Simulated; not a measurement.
# MgZn2Te3: one candidate of a structure search, part 2 of 2

The task: take a trial cell of MgZn2Te3 to zero force and stress.

DFT PBE, scalar-relativistic, plane waves, PAW. The steps go on from the part before.

## 3. Final relaxation

input.yaml reads:

```yaml
crystal:
  lattice:
    - [-2.06766902, 2.06766902, 8.77237673]
    - [2.06766902, -2.06766902, 8.77237673]
    - [2.06766902, 2.06766902, -8.77237673]
  atoms:
    - { symbol: Mg, position: [0.0, 0.0, 0.0] }
    - { symbol: Zn, position: [0.66666667, 0.66666667, 0.0] }
    - { symbol: Zn, position: [0.33333333, 0.33333333, 0.0] }
    - { symbol: Te, position: [0.83333333, 0.83333333, 0.0] }
    - { symbol: Te, position: [0.5, 0.5, 0.0] }
    - { symbol: Te, position: [0.16666667, 0.16666667, 0.0] }
basis:
  ecutwfc: 420
kpoints:
  mp_grid: { grid: [12, 12, 12] }
hamiltonian:
  xc: pbe
scf:
  occupations: { method: gaussian, width: 0.1 }
output:
  forces: true
  stress: true
  eigenvalues: true
relax:
  adjacent_minimum: "off"
  f_tol: 0.01
  max_steps: 80
  cell: { stress_tol: 0.05 }
```

Launch:

```
dft run input.yaml --threads 1 --pin off --max-ram 2560MiB --backend cpu --events-out ev --progress --plain --runs-dir out
```

The program printed:

```text
Warning: RAYON_NUM_THREADS=1 ignored (pool sized by the plan → 1); use --threads N
basis.fft_grid_basis auto: the FFT boxes are laid along the combinations [[1, 0, 1], [0, 1, 1], [0, 0, 1]] of the cell's own vectors, 4.135, 4.135 and 9.247 Å long. The dense box has 30×30×64 points. Along the cell's own vectors, as sized, it would have 64×64×64, 4.55 times as many. Of the 16 symmetry operations that the crystal satisfies within crystal.symmetry.tolerance (time reversal apart; of a slab, those that keep its plane) the dense box along the cell's own vectors carries 16, and the one as laid loses 12 of those. basis.fft_grid_basis: typed keeps the cell's own vectors: state it where this run's energies or levels are differenced outside the engine with another run's, or held beside a run that keeps those vectors.
Engine: dft, x86_64-unknown-linux-gnu
Pseudopotentials: kind: paw
Pseudopotential: Mg, paw, valence charge 10, recommended cutoff 420 eV (normal), Mg.paw
Pseudopotential: Zn, paw, valence charge 12, recommended cutoff 420 eV (normal), Zn.paw
Pseudopotential: Te, paw, valence charge 16, recommended cutoff 420 eV (normal), Te.paw
Functional definition: PBE
  parameter kappa = 0.804
  parameter beta = 0.06672455060314922
  exchange = pbe_x(kappa = kappa, mu = beta*pi^2/3)
  correlation = pbe_c(beta = beta)
Crystal: 6 atoms, lattice volume = 150.017 Å³
Basis set: ecut = 420 eV, 2945 PW (Γ), FFT grids on a1+a3, a2+a3, a3, exchange–correlation on 60×60×128 points (8 copies of the dense FFT grid, shifted against one another)
Bands: 50, of which v1, the nominal top of the filled ones, is band 41 counted from 1 (40 counted from 0)
Symmetry: 16 space group operations
Space group: I4/mmm (ITA 139), of the structure as read, at distance tolerance 5.3e-5 Å
k-points: 163 of 1728
Non-local potential: Mg, projectors of the file, l = 0: 3, l = 1: 2, l = 2: 1
Non-local potential: Zn, projectors of the file, l = 0: 2, l = 1: 2, l = 2: 3, l = 3: 1
Non-local potential: Te, projectors of the file, l = 0: 2, l = 1: 2, l = 2: 2, l = 3: 2
PAW form: soft (Blöchl's): semilocal exchange-correlation on the pseudo side does not see the compensation charge
PAW one-centre angular grid: Mg, 110 points (default); XC on 64 Gauss nodes
PAW one-centre angular grid: Zn, 590 points (default); XC on 64 Gauss nodes
PAW one-centre angular grid: Te, 590 points (default); XC on 64 Gauss nodes
Initial density: superposition of atomic densities (neutral atoms: chi_scale 0, normalization atom), corrected by the library's trained network
Initial wavefunctions: pseudopotential atomic-orbital guess
Functional: x = pbe(κ = 0.804, μ = 0.2195149727645171), c = pbe(β = 0.06672455060314922)
SCF iter   1: F=—  HF=-29503.921660 eV  |F-HF|=—  |Δ(HF+E_count)|=         —  Δρ=2.07e-3  dr2=1.57e-2  ethr=1.77e-3  ⟨swp⟩=9.0  Hψ=36377  notcnv=0  defer=83
preconditioner: auto → Kerker (q_TF=auto, 2.467 Å⁻¹)  [metal: Δε(μ)=0.004 eV  Ē_g=9.811 eV  σ=0.100 eV  W_gap=0.02  n_scr=42 (ndim 8)  ℏωp=20.1 eV  f_vac=0.002  D(μ)=2.52/eV (n_scr^D=12)]
SCF iter   2: F=—  HF=-29503.917508 eV  |F-HF|=—  |Δ(HF+E_count)|=   4.15e-3  Δρ=1.39e-3  dr2=8.96e-3  ethr=1.91e-5  ⟨swp⟩=2.0  Hψ=15094  notcnv=0  defer=105
SCF iter   3: F=—  HF=-29503.916607 eV  |F-HF|=—  |Δ(HF+E_count)|=   9.01e-4  Δρ=5.59e-4  dr2=1.29e-3  ethr=1.09e-5  ⟨swp⟩=2.3  Hψ=13240  notcnv=0  defer=105
SCF iter   4: F=—  HF=-29503.916151 eV  |F-HF|=—  |Δ(HF+E_count)|=   4.55e-4  Δρ=3.71e-4  dr2=5.96e-4  ethr=1.57e-6  ⟨swp⟩=2.8  Hψ=12997  notcnv=0  defer=105
SCF iter   5: F=—  HF=-29503.916048 eV  |F-HF|=—  |Δ(HF+E_count)|=   1.03e-4  Δρ=3.28e-4  dr2=2.20e-4  ethr=7.27e-7  ⟨swp⟩=2.0  Hψ=13772  notcnv=0  defer=105
SCF iter   6: F=—  HF=-29503.915989 eV  |F-HF|=—  |Δ(HF+E_count)|=   5.88e-5  Δρ=1.35e-4  dr2=5.85e-5  ethr=2.69e-7  ⟨swp⟩=2.0  Hψ=10556  notcnv=0  defer=105
SCF iter   7: F=—  HF=-29503.915915 eV  |F-HF|=—  |Δ(HF+E_count)|=   7.43e-5  Δρ=5.53e-5  dr2=7.55e-6  ethr=7.13e-8  ⟨swp⟩=2.0  Hψ=13797  notcnv=0  defer=105
SCF iter   8: F=—  HF=-29503.915913 eV  |F-HF|=—  |Δ(HF+E_count)|=   2.34e-6  Δρ=1.85e-5  dr2=8.77e-7  ethr=9.20e-9  ⟨swp⟩=2.0  Hψ=13534  notcnv=0  defer=105
SCF iter   9: F=-29503.915912 eV  HF=-29503.915912 eV  |F-HF|=9.57e-9  |Δ(HF+E_count)|=   2.31e-7  Δρ=4.19e-6  dr2=4.09e-8  ethr=1.22e-10  ⟨swp⟩=9.5  Hψ=44857  notcnv=0
SCF 1 converged in 9 iterations: F = -29503.915912 eV  dr2 = 4.09e-8
relax step   1: F+E_penalty+E_count = -29503.91591239 eV  Δ(F+E_penalty+E_count) = +0.000e0 eV  max|allowed force component| = 1.543e-1 eV/Å  Δτ_max = 0.0000 Å  P = +0.004 GPa  Ω = 150.017 Å³  (9 SCF iters, dr2 threshold 1.00e-7 eV, accepted)
Crystal: 6 atoms, lattice volume = 150.032 Å³
Basis set: ecut = 420 eV, 2921 PW (Γ), FFT grids on a1+a3, a2+a3, a3, exchange–correlation on 60×60×128 points (8 copies of the dense FFT grid, shifted against one another)
Initial density: handed on by an earlier stage of this run
Initial wavefunctions: those handed on with the density
iter 1 solved again at ethr=5.42e-6 eV; its pass at ethr=3.10e-3 eV (dr2=4.44e-3 eV) is discarded
SCF iter   1: F=—  HF=-29503.922902 eV  |F-HF|=—  |Δ(HF+E_count)|=         —  Δρ=1.67e-3  dr2=4.55e-3  ethr=5.42e-6  ⟨swp⟩=2.2  Hψ=42040  notcnv=0
preconditioner: auto → Kerker (q_TF=auto, 2.467 Å⁻¹)  [metal: Δε(μ)=0.014 eV  Ē_g=9.813 eV  σ=0.100 eV  W_gap=0.08  n_scr=42 (ndim 8)  ℏωp=20.1 eV  f_vac=0.000  D(μ)=2.49/eV (n_scr^D=12)]
SCF iter   2: F=—  HF=-29503.922259 eV  |F-HF|=—  |Δ(HF+E_count)|=   6.43e-4  Δρ=1.05e-3  dr2=2.10e-3  ethr=5.42e-6  ⟨swp⟩=1.0  Hψ=8150  notcnv=0
SCF iter   3: F=—  HF=-29503.921908 eV  |F-HF|=—  |Δ(HF+E_count)|=   3.51e-4  Δρ=2.01e-4  dr2=1.23e-4  ethr=2.56e-6  ⟨swp⟩=2.5  Hψ=12957  notcnv=0
SCF iter   4: F=—  HF=-29503.921879 eV  |F-HF|=—  |Δ(HF+E_count)|=   2.91e-5  Δρ=2.16e-4  dr2=6.55e-5  ethr=1.50e-7  ⟨swp⟩=2.0  Hψ=12162  notcnv=0
SCF iter   5: F=—  HF=-29503.921850 eV  |F-HF|=—  |Δ(HF+E_count)|=   2.89e-5  Δρ=5.25e-5  dr2=9.69e-6  ethr=7.99e-8  ⟨swp⟩=2.0  Hψ=11243  notcnv=0
SCF iter   6: F=—  HF=-29503.921849 eV  |F-HF|=—  |Δ(HF+E_count)|=   1.15e-6  Δρ=1.62e-5  dr2=1.34e-6  ethr=1.18e-8  ⟨swp⟩=2.7  Hψ=13801  notcnv=0
SCF iter   7: F=-29503.921849 eV  HF=-29503.921849 eV  |F-HF|=1.18e-7  |Δ(HF+E_count)|=   2.14e-7  Δρ=5.53e-6  dr2=1.67e-7  ethr=7.32e-10  ⟨swp⟩=6.9  Hψ=33818  notcnv=0
SCF 2 converged in 7 iterations: F = -29503.921849 eV  dr2 = 1.67e-7
relax step   2: F+E_penalty+E_count = -29503.92184899 eV  Δ(F+E_penalty+E_count) = -5.937e-3 eV  max|allowed force component| = 8.234e-2 eV/Å  Δτ_max = 0.0516 Å  P = -0.022 GPa  Ω = 150.032 Å³  energy of the carried Pulay correction = -3.837e-6 eV  (7 SCF iters, dr2 threshold 6.00e-7 eV, accepted)
Crystal: 6 atoms, lattice volume = 150.012 Å³
iter 1 solved again at ethr=6.73e-7 eV; its pass at ethr=3.10e-3 eV (dr2=5.52e-4 eV) is discarded
SCF iter   1: F=—  HF=-29503.923940 eV  |F-HF|=—  |Δ(HF+E_count)|=         —  Δρ=6.80e-4  dr2=5.51e-4  ethr=6.73e-7  ⟨swp⟩=3.6  Hψ=35831  notcnv=0
preconditioner: auto → Kerker (q_TF=auto, 2.467 Å⁻¹)  [metal: Δε(μ)=0.006 eV  Ē_g=9.809 eV  σ=0.100 eV  W_gap=0.03  n_scr=42 (ndim 8)  ℏωp=20.1 eV  f_vac=0.000  D(μ)=2.51/eV (n_scr^D=12)]
SCF iter   2: F=—  HF=-29503.923849 eV  |F-HF|=—  |Δ(HF+E_count)|=   9.07e-5  Δρ=3.95e-4  dr2=2.27e-4  ethr=6.72e-7  ⟨swp⟩=1.0  Hψ=8150  notcnv=0
SCF iter   3: F=—  HF=-29503.923774 eV  |F-HF|=—  |Δ(HF+E_count)|=   7.57e-5  Δρ=7.80e-5  dr2=2.32e-5  ethr=2.77e-7  ⟨swp⟩=2.5  Hψ=14116  notcnv=0
SCF iter   4: F=—  HF=-29503.923774 eV  |F-HF|=—  |Δ(HF+E_count)|=   4.66e-7  Δρ=8.34e-5  dr2=1.14e-5  ethr=2.83e-8  ⟨swp⟩=2.0  Hψ=10723  notcnv=0
SCF iter   5: F=—  HF=-29503.923770 eV  |F-HF|=—  |Δ(HF+E_count)|=   4.59e-6  Δρ=2.08e-5  dr2=2.08e-6  ethr=1.39e-8  ⟨swp⟩=2.0  Hψ=11044  notcnv=0
SCF iter   6: F=-29503.923769 eV  HF=-29503.923769 eV  |F-HF|=2.88e-7  |Δ(HF+E_count)|=   2.80e-7  Δρ=8.71e-6  dr2=4.03e-7  ethr=5.17e-10  ⟨swp⟩=4.9  Hψ=36684  notcnv=0
SCF 3 converged in 6 iterations: F = -29503.923769 eV  dr2 = 4.03e-7
relax step   3: F+E_penalty+E_count = -29503.92376907 eV  Δ(F+E_penalty+E_count) = -1.920e-3 eV  max|allowed force component| = 1.032e-2 eV/Å  Δτ_max = 0.0174 Å  P = -0.015 GPa  Ω = 150.012 Å³  energy of the carried Pulay correction = +1.262e-6 eV  (6 SCF iters, dr2 threshold 4.24e-7 eV, accepted)
Crystal: 6 atoms, lattice volume = 149.968 Å³
iter 1 solved again at ethr=8.70e-8 eV; its pass at ethr=3.10e-3 eV (dr2=7.13e-5 eV) is discarded
SCF iter   1: F=—  HF=-29503.924076 eV  |F-HF|=—  |Δ(HF+E_count)|=         —  Δρ=2.81e-4  dr2=7.50e-5  ethr=8.70e-8  ⟨swp⟩=3.0  Hψ=39916  notcnv=0
preconditioner: auto → Kerker (q_TF=auto, 2.467 Å⁻¹)  [metal: Δε(μ)=0.011 eV  Ē_g=9.813 eV  σ=0.100 eV  W_gap=0.06  n_scr=42 (ndim 8)  ℏωp=20.1 eV  f_vac=0.000  D(μ)=2.51/eV (n_scr^D=12)]
SCF iter   2: F=—  HF=-29503.924026 eV  |F-HF|=—  |Δ(HF+E_count)|=   5.06e-5  Δρ=1.49e-4  dr2=2.69e-5  ethr=8.70e-8  ⟨swp⟩=1.4  Hψ=10101  notcnv=0
SCF iter   3: F=—  HF=-29503.924015 eV  |F-HF|=—  |Δ(HF+E_count)|=   1.09e-5  Δρ=2.62e-5  dr2=3.65e-6  ethr=3.28e-8  ⟨swp⟩=2.0  Hψ=11258  notcnv=0
SCF iter   4: F=—  HF=-29503.924015 eV  |F-HF|=—  |Δ(HF+E_count)|=   2.58e-7  Δρ=2.40e-5  dr2=1.19e-6  ethr=4.45e-9  ⟨swp⟩=2.0  Hψ=11107  notcnv=0
SCF iter   5: F=—  HF=-29503.924015 eV  |F-HF|=—  |Δ(HF+E_count)|=   3.74e-7  Δρ=9.88e-6  dr2=3.03e-7  ethr=1.45e-9  ⟨swp⟩=2.0  Hψ=11708  notcnv=0
SCF iter   6: F=—  HF=-29503.924015 eV  |F-HF|=—  |Δ(HF+E_count)|=   5.76e-8  Δρ=3.56e-6  dr2=8.85e-8  ethr=3.70e-10  ⟨swp⟩=2.0  Hψ=11442  notcnv=0
SCF iter   7: F=-29503.924015 eV  HF=-29503.924015 eV  |F-HF|=4.75e-9  |Δ(HF+E_count)|=   1.35e-8  Δρ=1.29e-6  dr2=8.20e-9  ethr=2.92e-11  ⟨swp⟩=3.4  Hψ=32304  notcnv=0
SCF 4 converged in 7 iterations: F = -29503.924015 eV  dr2 = 8.20e-9
relax step   4: F+E_penalty+E_count = -29503.92401465 eV  Δ(F+E_penalty+E_count) = -2.456e-4 eV  max|allowed force component| = 2.623e-3 eV/Å  Δτ_max = 0.0042 Å  P = +0.004 GPa  Ω = 149.968 Å³  energy of the carried Pulay correction = +1.222e-5 eV  (7 SCF iters, dr2 threshold 2.40e-8 eV, accepted)
Crystal: 6 atoms, lattice volume = 150.039 Å³
iter 1 solved again at ethr=1.41e-8 eV; its pass at ethr=3.10e-3 eV (dr2=1.16e-5 eV) is discarded
SCF iter   1: F=—  HF=-29503.924071 eV  |F-HF|=—  |Δ(HF+E_count)|=         —  Δρ=1.00e-4  dr2=1.29e-5  ethr=1.41e-8  ⟨swp⟩=3.0  Hψ=39954  notcnv=0
preconditioner: auto → Kerker (q_TF=auto, 2.467 Å⁻¹)  [metal: Δε(μ)=0.008 eV  Ē_g=9.811 eV  σ=0.100 eV  W_gap=0.05  n_scr=42 (ndim 8)  ℏωp=20.1 eV  f_vac=0.000  D(μ)=2.50/eV (n_scr^D=12)]
SCF iter   2: F=—  HF=-29503.924032 eV  |F-HF|=—  |Δ(HF+E_count)|=   3.85e-5  Δρ=5.57e-5  dr2=5.02e-6  ethr=1.41e-8  ⟨swp⟩=1.1  Hψ=8247  notcnv=0
SCF iter   3: F=—  HF=-29503.924031 eV  |F-HF|=—  |Δ(HF+E_count)|=   8.33e-7  Δρ=1.28e-5  dr2=3.01e-7  ethr=6.12e-9  ⟨swp⟩=2.0  Hψ=11266  notcnv=0
SCF iter   4: F=—  HF=-29503.924031 eV  |F-HF|=—  |Δ(HF+E_count)|=   7.70e-9  Δρ=1.05e-5  dr2=1.05e-7  ethr=3.67e-10  ⟨swp⟩=2.0  Hψ=11903  notcnv=0
SCF iter   5: F=—  HF=-29503.924031 eV  |F-HF|=—  |Δ(HF+E_count)|=   6.09e-8  Δρ=3.09e-6  dr2=1.30e-8  ethr=1.28e-10  ⟨swp⟩=2.0  Hψ=11488  notcnv=0
SCF iter   6: F=-29503.924031 eV  HF=-29503.924031 eV  |F-HF|=8.00e-11  |Δ(HF+E_count)|=   1.19e-9  Δρ=9.70e-7  dr2=2.15e-9  ethr=8.81e-12  ⟨swp⟩=5.3  Hψ=29721  notcnv=0
SCF 5 converged in 6 iterations: F = -29503.924031 eV  dr2 = 2.15e-9
relax step   5: F+E_penalty+E_count = -29503.92403114 eV  Δ(F+E_penalty+E_count) = -1.649e-5 eV  max|allowed force component| = 2.918e-4 eV/Å  Δτ_max = 0.0015 Å  P = -0.017 GPa  Ω = 150.039 Å³  energy of the carried Pulay correction = -5.756e-6 eV  (6 SCF iters, dr2 threshold 7.23e-9 eV, accepted)
Initial wavefunctions: pseudopotential atomic-orbital guess (no wavefunctions were taken with the density)
iter 1 solved again at ethr=4.76e-7 eV; its pass at ethr=3.10e-3 eV (dr2=3.90e-4 eV) is discarded
SCF iter   1: F=—  HF=-29503.923872 eV  |F-HF|=—  |Δ(HF+E_count)|=         —  Δρ=1.03e-4  dr2=3.59e-7  ethr=4.76e-7  ⟨swp⟩=3.0  Hψ=59442  notcnv=0
eigensolver tolerance schedule: the retry pair's looser diagonalisation over-reported the residual by 1086.49 of it (diagonalisation noise at 0.20 of the residual, at the tolerance the schedule requests for it); recorded, not acted on — ethr = c·dr2/N_el stays at c = 1.0e-1
preconditioner: auto → Kerker (q_TF=auto, 2.467 Å⁻¹)  [metal: Δε(μ)=0.009 eV  Ē_g=9.811 eV  σ=0.100 eV  W_gap=0.05  n_scr=42 (ndim 8)  ℏωp=20.1 eV  f_vac=0.000  D(μ)=2.50/eV (n_scr^D=12)]
SCF iter   2: F=—  HF=-29503.923981 eV  |F-HF|=—  |Δ(HF+E_count)|=   1.09e-4  Δρ=5.25e-5  dr2=9.40e-8  ethr=4.38e-10  ⟨swp⟩=2.4  Hψ=15223  notcnv=0
SCF iter   3: F=—  HF=-29503.924031 eV  |F-HF|=—  |Δ(HF+E_count)|=   4.95e-5  Δρ=1.96e-6  dr2=1.74e-9  ethr=1.15e-10  ⟨swp⟩=2.7  Hψ=14076  notcnv=0
SCF iter   4: F=—  HF=-29503.924031 eV  |F-HF|=—  |Δ(HF+E_count)|=   3.16e-8  Δρ=5.39e-7  dr2=4.38e-10  ethr=2.12e-12  ⟨swp⟩=2.0  Hψ=14846  notcnv=0
SCF iter   5: F=—  HF=-29503.924031 eV  |F-HF|=—  |Δ(HF+E_count)|=  9.09e-11  Δρ=3.15e-7  dr2=1.77e-10  ethr=1.00e-12  ⟨swp⟩=2.0  Hψ=9793  notcnv=0
SCF iter   6: F=-29503.924031 eV  HF=-29503.924031 eV  |F-HF|=1.46e-11  |Δ(HF+E_count)|=  5.82e-11  Δρ=1.07e-7  dr2=3.96e-11  ethr=1.00e-12  ⟨swp⟩=5.3  Hψ=33989  notcnv=0
SCF 6 converged in 6 iterations: F = -29503.924031 eV  dr2 = 3.96e-11
relax step   6: F+E_penalty+E_count = -29503.92403063 eV  Δ(F+E_penalty+E_count) = +5.175e-7 eV  max|allowed force component| = 3.254e-4 eV/Å  Δτ_max = 0.0000 Å  P = -0.017 GPa  Ω = 150.039 Å³  stress off target by 1.81e-2 GPa  SCF on the basis re-selected at this cell (its energy is not comparable with the rows above)  (6 SCF iters)
basis re-selected at this cell: Δ(F+E_penalty+E_count) = +5.175e-7 eV, ΔP = +0.000 GPa vs the last step (what re-selecting the basis moved, of the pressure what is left beyond the Pulay correction that the steps carried, after the strain that the cell walked since its last selection, with what the two solves' SCF thresholds leave and, on support functions, any second-order correction that the steps lacked; it is no measure of the basis error at this ecutwfc). This SCF's stress stands 1.81e-2 GPa from its target on what of the cell is left free (relax.cell.stress_tol is 5.00e-2 GPa) and its largest allowed force component is 3.25e-4 eV/Å (relax.f_tol is 1.00e-2 eV/Å): within both
SCF converged after 6 iterations
Free energy (F): -29503.924031 eV
Harris-Foulkes:  -29503.924031 eV  (|F-HF|=1.46e-11)
Internal energy: -29503.911534 eV  (E = F + TS)
E sigma→0 (E₀):  -29503.917783 eV
Entropy (-TS):   -0.012496 eV (-2.083 meV/atom)
Fermi energy:    8.591392 eV
--- Per-component energies (eV) ---
  E_band       = -1032.884025
  E_kinetic    = 878.557637
  E_local      = -8508.301459  (includes V_loc(G=0)·N_el)
  E_nonlocal   = 395.127310
  E_hartree    = 4311.283627
  E_xc         = -674.741977
  E_vxc        = -451.893722  (∫ρ·V_xc dr)
  E_paw        = -17939.110931  (= ΣΔE_a)
  E_vpaw       = -1968.939931  (= ΣTr[D̂ρ^β])
  E_aug_tail   = -0.001300  (compensation charges beyond the density's cutoff)
  E_ewald      = -7966.724441
  E_smearing   = -0.012496  (= −TS)
  E_closure    = 0.000000  (closes the sum)
  Σ components = -29503.924031   (vs F -29503.924031, Δ=0.00e0)
--- Forces (eV/Å), atoms counted from 1 ---
  atom   1  Mg     0.00000000     0.00000000     0.00000000
  atom   2  Zn    -0.00000000    -0.00000000    -0.00032540
  atom   3  Zn     0.00000000     0.00000000     0.00032540
  atom   4  Te     0.00000000    -0.00000000    -0.00006003
  atom   5  Te     0.00000000     0.00000000     0.00000000
  atom   6  Te     0.00000000    -0.00000000     0.00006003
  max |Σ_I F_I| component: 1.14e-18 eV/Å
--- Stress (GPa, compression-positive) ---
       -0.018126       0.000000       0.000000
        0.000000      -0.018126      -0.000000
        0.000000       0.000000      -0.014607
  P = ⅓ Tr σ = -0.0170 GPa (-0.170 kbar)
--- Band table (eV; the first three rows and the last of 163) ---
  k-point 0: bands = ["-67.4649", "-34.2198", "-34.2181", "-34.2181", "-27.6493", "-27.6484", "-27.6474", "-27.6468", "-27.6116", "-27.6116", "-27.6097", "-27.6097", "-27.6072", "-27.6065", "-27.5001", "-27.4755", "-27.4755", "-27.4409", "-27.4293", "-3.3377", "-2.2675", "-2.2217", "1.8124", "1.8215", "1.8240", "1.8329", "1.8378", "1.8496", "1.8725", "1.8725", "1.9101", "1.9101", "5.0347", "5.0393", "6.8569", "6.8569", "6.9863", "6.9863", "8.2322", "8.4145", "8.4145", "8.5819", "8.6842", "10.4668", "12.2471", "13.0347", "15.3148", "15.3148", "15.3677", "16.1167"]
  k-point 1: bands = ["-67.4649", "-34.2198", "-34.2182", "-34.2182", "-27.6493", "-27.6485", "-27.6471", "-27.6466", "-27.6116", "-27.6115", "-27.6099", "-27.6097", "-27.6070", "-27.6064", "-27.5000", "-27.4756", "-27.4756", "-27.4409", "-27.4290", "-3.2497", "-2.2121", "-2.1717", "1.8076", "1.8149", "1.8156", "1.8197", "1.8257", "1.8404", "1.8708", "1.8856", "1.9073", "1.9095", "4.7142", "4.8805", "6.6284", "6.7274", "6.9014", "6.9227", "7.5619", "8.2293", "8.3078", "8.9962", "9.5983", "11.1868", "12.7239", "13.4498", "14.7531", "14.8671", "15.4208", "15.5300"]
  k-point 2: bands = ["-67.4649", "-34.2198", "-34.2184", "-34.2183", "-27.6495", "-27.6488", "-27.6463", "-27.6459", "-27.6118", "-27.6112", "-27.6104", "-27.6097", "-27.6066", "-27.6062", "-27.4997", "-27.4757", "-27.4757", "-27.4410", "-27.4282", "-2.9982", "-2.0692", "-2.0386", "1.7555", "1.7648", "1.8061", "1.8126", "1.8232", "1.8491", "1.8672", "1.9033", "1.9079", "1.9093", "4.2030", "4.5539", "6.0962", "6.1553", "6.5640", "6.9921", "7.1516", "7.7842", "7.9047", "10.3710", "10.8296", "11.9908", "13.4885", "13.5928", "13.8873", "13.9270", "13.9617", "14.5252"]
  k-point 162: bands = ["-67.4649", "-34.2198", "-34.2181", "-34.2181", "-27.6493", "-27.6484", "-27.6474", "-27.6468", "-27.6116", "-27.6116", "-27.6097", "-27.6097", "-27.6073", "-27.6064", "-27.5001", "-27.4755", "-27.4755", "-27.4409", "-27.4293", "-3.0746", "-2.9391", "-1.8015", "1.7629", "1.8122", "1.8329", "1.8380", "1.8496", "1.8685", "1.8685", "1.9148", "1.9148", "2.0617", "4.1532", "6.5041", "6.5133", "6.5382", "6.5382", "7.7804", "7.8171", "7.8171", "7.8456", "7.8456", "11.1178", "12.0650", "12.1012", "13.2768", "13.7315", "13.8336", "14.2574", "15.7421"]
--- Relaxed structure (5 steps of the walk, 5 accepted, 1 SCFs on fresh bases) ---
  F+E_penalty+E_count = -29503.92403063 eV   max|allowed force component| = 3.254e-4 eV/Å   (the final SCF, on the basis selected at the relaxed cell)
  cell:  # Å, volume = 150.0393 Å³
    - [-2.0589640802457367, 2.0589640802457367, 8.848048703134527]
    - [2.0589640802457367, -2.0589640802457367, 8.848048703134527]
    - [2.0589640802457367, 2.0589640802457367, -8.848048703134527]
  atoms:
    - { symbol: Mg, position: [2.265867100865027e-19, 2.265867100865064e-19, 3.724413962153435e-33] }
    - { symbol: Zn, position: [0.667165364339091, 0.667165364339091, -1.3607892709053853e-33] }
    - { symbol: Zn, position: [0.33283463566090893, 0.33283463566090893, -1.297791344725628e-33] }
    - { symbol: Te, position: [0.8315827816110694, 0.8315827816110694, -7.832438201576136e-34] }
    - { symbol: Te, position: [0.5, 0.5, -5.890306656365715e-34] }
    - { symbol: Te, position: [0.16841721838893065, 0.16841721838893065, -3.224352923314248e-34] }
```

It took 16 min on 1 thread of AMD EPYC, shared host; peak memory 1.1 GiB.

Step by step:

```csv
step,E - E(step 1) (eV/cell),largest force component (eV/Å),pressure (GPa),volume (Å³)
1,0.0000,0.1543,0.00,150.02
2,-0.0059,0.0823,-0.02,150.03
3,-0.0079,0.0103,-0.01,150.01
4,-0.0081,0.0026,0.00,149.97
5,-0.0081,0.0003,-0.02,150.04
6,-0.0081,0.0003,-0.02,150.04
```

Step 1 is the start. Step 6 repeats the geometry before it on a plane-wave basis chosen anew for that cell, so its energy need not be comparable with the rows above.

Lengths and angles in the start's conventional setting:

|  | before | after | change |
| --- | --- | --- | --- |
| a (Å) | 4.135 | 4.118 | -0.4 % |
| b (Å) | 4.135 | 4.118 | -0.4 % |
| c (Å) | 17.545 | 17.696 | +0.9 % |
| volume (Å³/atom) | 25.00 | 25.01 | 0.0 % |
| shortest distance (Å) | 2.924 | 2.910 | -0.5 % |
| space group (0.01 Å) | I4/mmm | I4/mmm | same |

Forces and stress were held to the start's 16 operations: a distortion of lower symmetry was not tested.

## 4. Summary of results

What follows sums up all 2 parts.

| quantity | value |
| --- | --- |
| symmetry at the end (tolerance 0.05 Å) | space group I4/mmm (No. 139) |
| conventional cell | a = 4.118 Å, b = 4.118 Å, c = 17.696 Å, α = 90.00°, β = 90.00°, γ = 90.00° |
| volume | 25.01 Å³/atom |
| energy over the elements | -0.36 eV/atom |
| gap on the mesh | none (metal) |

The space group I4/mmm (No. 139) is kept, at nearly the size of the first guess. It lies below the elements, which doesn't yet make it stable: competing phases were not computed in this session. No finished test with a distortion of lower symmetry is shown, so the end may be a saddle point. The runs treat Te without spin-orbit coupling.
